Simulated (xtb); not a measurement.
**GFN0-xTB run of CH2BClO2 (SMILES OB1OC1Cl)**

Aim: the vertical singlet–triplet gap of CH2BClO2 at GFN0-xTB, from 2 runs. 

The results are computed with xtb 6.7.1.

20 further runs of the same task are left out: 20 set aside as unsound or not needed.

### Step 1. Starting point

CH2BClO2 has 7 atoms, charge 0, and is taken as a singlet. As SMILES, `OB1OC1Cl`. The shape is that of a PBE0-D4/def2-TZVP optimisation. This is one conformer, not always the lowest.

Bond lengths: O1–B2 1.333 Å, B2–O3 1.346 Å, B2–C4 1.501 Å, O3–C4 1.482 Å, C4–Cl5 1.751 Å, O1–H6 0.963 Å, C4–H7 1.084 Å. Some angles: O1–B2–O3 141.1°, O1–B2–C4 156.4°, O3–B2–C4 62.5°, B2–O3–C4 63.9°, B2–C4–O3 53.6°, B2–C4–Cl5 122.2°, O3–C4–Cl5 114.6°, B2–O1–H6 114.1°, B2–C4–H7 126.8°, O3–C4–H7 112.7°.

### Step 2. Energy and gradient at GFN0-xTB

File coord:

```
$coord
     -2.021062090287      0.158359049244      2.784700417249  o
     -0.550855165328     -0.208247818934      0.772520039747  b
     -0.310104057051     -1.726453787458     -1.254400201527  o
      1.573574943976      0.334670496671     -1.027633066571  c
      1.351721096945      2.669049178421     -3.361066885259  cl
     -3.423049902147     -0.995129777228      2.901107546525  h
      3.495426412720     -0.360748717191     -0.901777306671  h
$end
```

Run with:

```
$ xtb --grad -c 0 --gfn 0 -P 1 -- coord | tee xtb.out
```

Standard output (excerpt; [...] marks lines left out):

```text
* xtb version 6.7.1
[...]
          :  # basis functions                  30          :
[...]
          :  # electrons                        28          :
[...]
 Zeroth order Hamiltonian       ...        0 min,  0.000 sec ( 13.312%)
[...]
         ::                     SUMMARY                     ::
         :::::::::::::::::::::::::::::::::::::::::::::::::::::
         :: total energy             -15.359360006172 Eh    ::
         :: gradient norm              0.052468546884 Eh/a0 ::
         :: HOMO-LUMO gap              4.761267385109 eV    ::
         ::.................................................::
         :: H0 energy                -15.383141118447 Eh    ::
         :: repulsion energy           0.104998878964 Eh    ::
         :: electrostat energy        -0.039987232401 Eh    ::
         :: -> Gsolv                   0.000000000000 Eh    ::
         ::    -> Gsasa                0.000000000000 Eh    ::
         ::    -> Gshift               0.000000000000 Eh    ::
         :: dispersion energy         -0.001574516972 Eh    ::
         :: short-range corr.         -0.039656017317 Eh    ::
         :: add. restraining           0.000000000000 Eh    ::
         :: total charge               0.000000000000 e     ::
         :::::::::::::::::::::::::::::::::::::::::::::::::::::
[...]
        14        2.0000           -0.3974290             -10.8146 (HOMO)
        15                         -0.2224556              -6.0533 (LUMO)
[...]
     #   Z          covCN         q      C6AA      α(0)
     1   8 o        1.593    -0.420    21.114     6.213
     2   5 b        2.491     0.147    34.648     9.940
     3   8 o        1.629    -0.241    17.883     5.719
     4   6 c        3.559     0.259    19.293     6.464
     5  17 cl       0.902    -0.154   101.965    15.436
     6   1 h        0.805     0.332     0.633     1.250
     7   1 h        0.925     0.077     2.007     2.215
[...]
     #   Z sym  total        # sym  WBO       # sym  WBO       # sym  WBO
 ---------------------------------------------------------------------------
     1   8 o    2.247 --     2 b    1.205     6 h    0.967
     2   5 b    3.142 --     1 o    1.205     3 o    1.035     4 c    0.864
     3   8 o    2.100 --     2 b    1.035     4 c    0.907
     4   6 c    3.735 --     5 cl   0.974     7 h    0.969     3 o    0.907
                             2 b    0.864
     5  17 cl   1.099 --     4 c    0.974
     6   1 h    0.987 --     1 o    0.967
     7   1 h    1.009 --     4 c    0.969
 ---------------------------------------------------------------------------
[...]
          | TOTAL ENERGY              -15.359360006172 Eh   |
          | GRADIENT NORM               0.052468546884 Eh/α |
          | HOMO-LUMO GAP               4.761267385109 eV   |
           -------------------------------------------------
[...]
```

Standard error:

```text
normal termination of xtb
```

Run time: 0.034 s. Hardware: 1 thread of Intel Xeon Platinum 8559C (Emerald Rapids), shared host.

### Step 3. The triplet at the same level

File coord:

```
$coord angs
    -1.0695000     0.0838000     1.4736000  O
    -0.2915000    -0.1102000     0.4088000  B
    -0.1641000    -0.9136000    -0.6638000  O
     0.8327000     0.1771000    -0.5438000  C
     0.7153000     1.4124000    -1.7786000  Cl
    -1.8114000    -0.5266000     1.5352000  H
     1.8497000    -0.1909000    -0.4772000  H
$end
```

Run with:

```
$ xtb coord --gfn 0 --json -u 2 --grad -P 1 | tee coord.out
```

Standard output (excerpt; [...] marks lines left out):

```text
* xtb version 6.7.1
[...]
          :  # basis functions                  30          :
[...]
          :  # electrons                        28          :
[...]
 Zeroth order Hamiltonian       ...        0 min,  0.000 sec ( 12.200%)
[...]
         ::                     SUMMARY                     ::
         :::::::::::::::::::::::::::::::::::::::::::::::::::::
         :: total energy             -15.184386650131 Eh    ::
         :: gradient norm              0.138608753559 Eh/a0 ::
         :: HOMO-LUMO gap              1.349460014146 eV    ::
         ::.................................................::
         :: H0 energy                -15.208167762409 Eh    ::
         :: repulsion energy           0.104998878966 Eh    ::
         :: electrostat energy        -0.039987232401 Eh    ::
         :: -> Gsolv                   0.000000000000 Eh    ::
         ::    -> Gsasa                0.000000000000 Eh    ::
         ::    -> Gshift               0.000000000000 Eh    ::
         :: dispersion energy         -0.001574516972 Eh    ::
         :: short-range corr.         -0.039656017317 Eh    ::
         :: add. restraining           0.000000000000 Eh    ::
         :: total charge               0.000000000000 e     ::
         :::::::::::::::::::::::::::::::::::::::::::::::::::::
[...]
        15        1.0000           -0.2224556              -6.0533 (HOMO)
        16                         -0.1728639              -4.7039 (LUMO)
[...]
     #   Z          covCN         q      C6AA      α(0)
     1   8 O        1.593    -0.420    21.114     6.213
     2   5 B        2.491     0.147    34.648     9.940
     3   8 O        1.629    -0.241    17.883     5.719
     4   6 C        3.559     0.259    19.293     6.464
     5  17 Cl       0.902    -0.154   101.965    15.436
     6   1 H        0.805     0.332     0.633     1.250
     7   1 H        0.925     0.077     2.007     2.215
[...]
          | TOTAL ENERGY              -15.184386650131 Eh   |
          | GRADIENT NORM               0.138608753559 Eh/α |
          | HOMO-LUMO GAP               1.349460014146 eV   |
           -------------------------------------------------
[...]
```

Standard error:

```text
normal termination of xtb
```

Wall time 0.035 s (1 thread of Intel Xeon Platinum 8559C (Emerald Rapids), shared host).

### Step 4. Results

At GFN0-xTB:

```
                                        quantity         value
                           singlet: total energy  -15.35936 Eh
                          singlet: dipole moment        3.57 D
                            singlet: HOMO energy     -10.81 eV
                            singlet: LUMO energy      -6.05 eV
                          singlet: HOMO–LUMO gap       4.76 eV
                      singlet: dispersion energy  -4.13 kJ/mol
               singlet: largest force on an atom    2.249 eV/Å
         singlet: mean polarisability (D4 model)    47.2 bohr³
                           triplet: total energy  -15.18439 Eh
                          triplet: dipole moment        7.14 D
            triplet: HOMO energy (partly filled)      -6.05 eV
                            triplet: LUMO energy      -4.70 eV
                      triplet: dispersion energy  -4.13 kJ/mol
               triplet: largest force on an atom    4.644 eV/Å
         triplet: mean polarisability (D4 model)    47.2 bohr³
vertical energy of the triplet above the singlet      4.761 eV
```

**Reading.** The method runs without spin polarisation, so open shells lack the exchange term that lowers high spin: such gaps come out too high and can have the wrong sign. The largest force (singlet) is 2.25 eV/Å: the shape isn't a stationary point for this species at this level. At this shape the triplet lies 4.76 eV (110 kcal/mol) above the singlet.
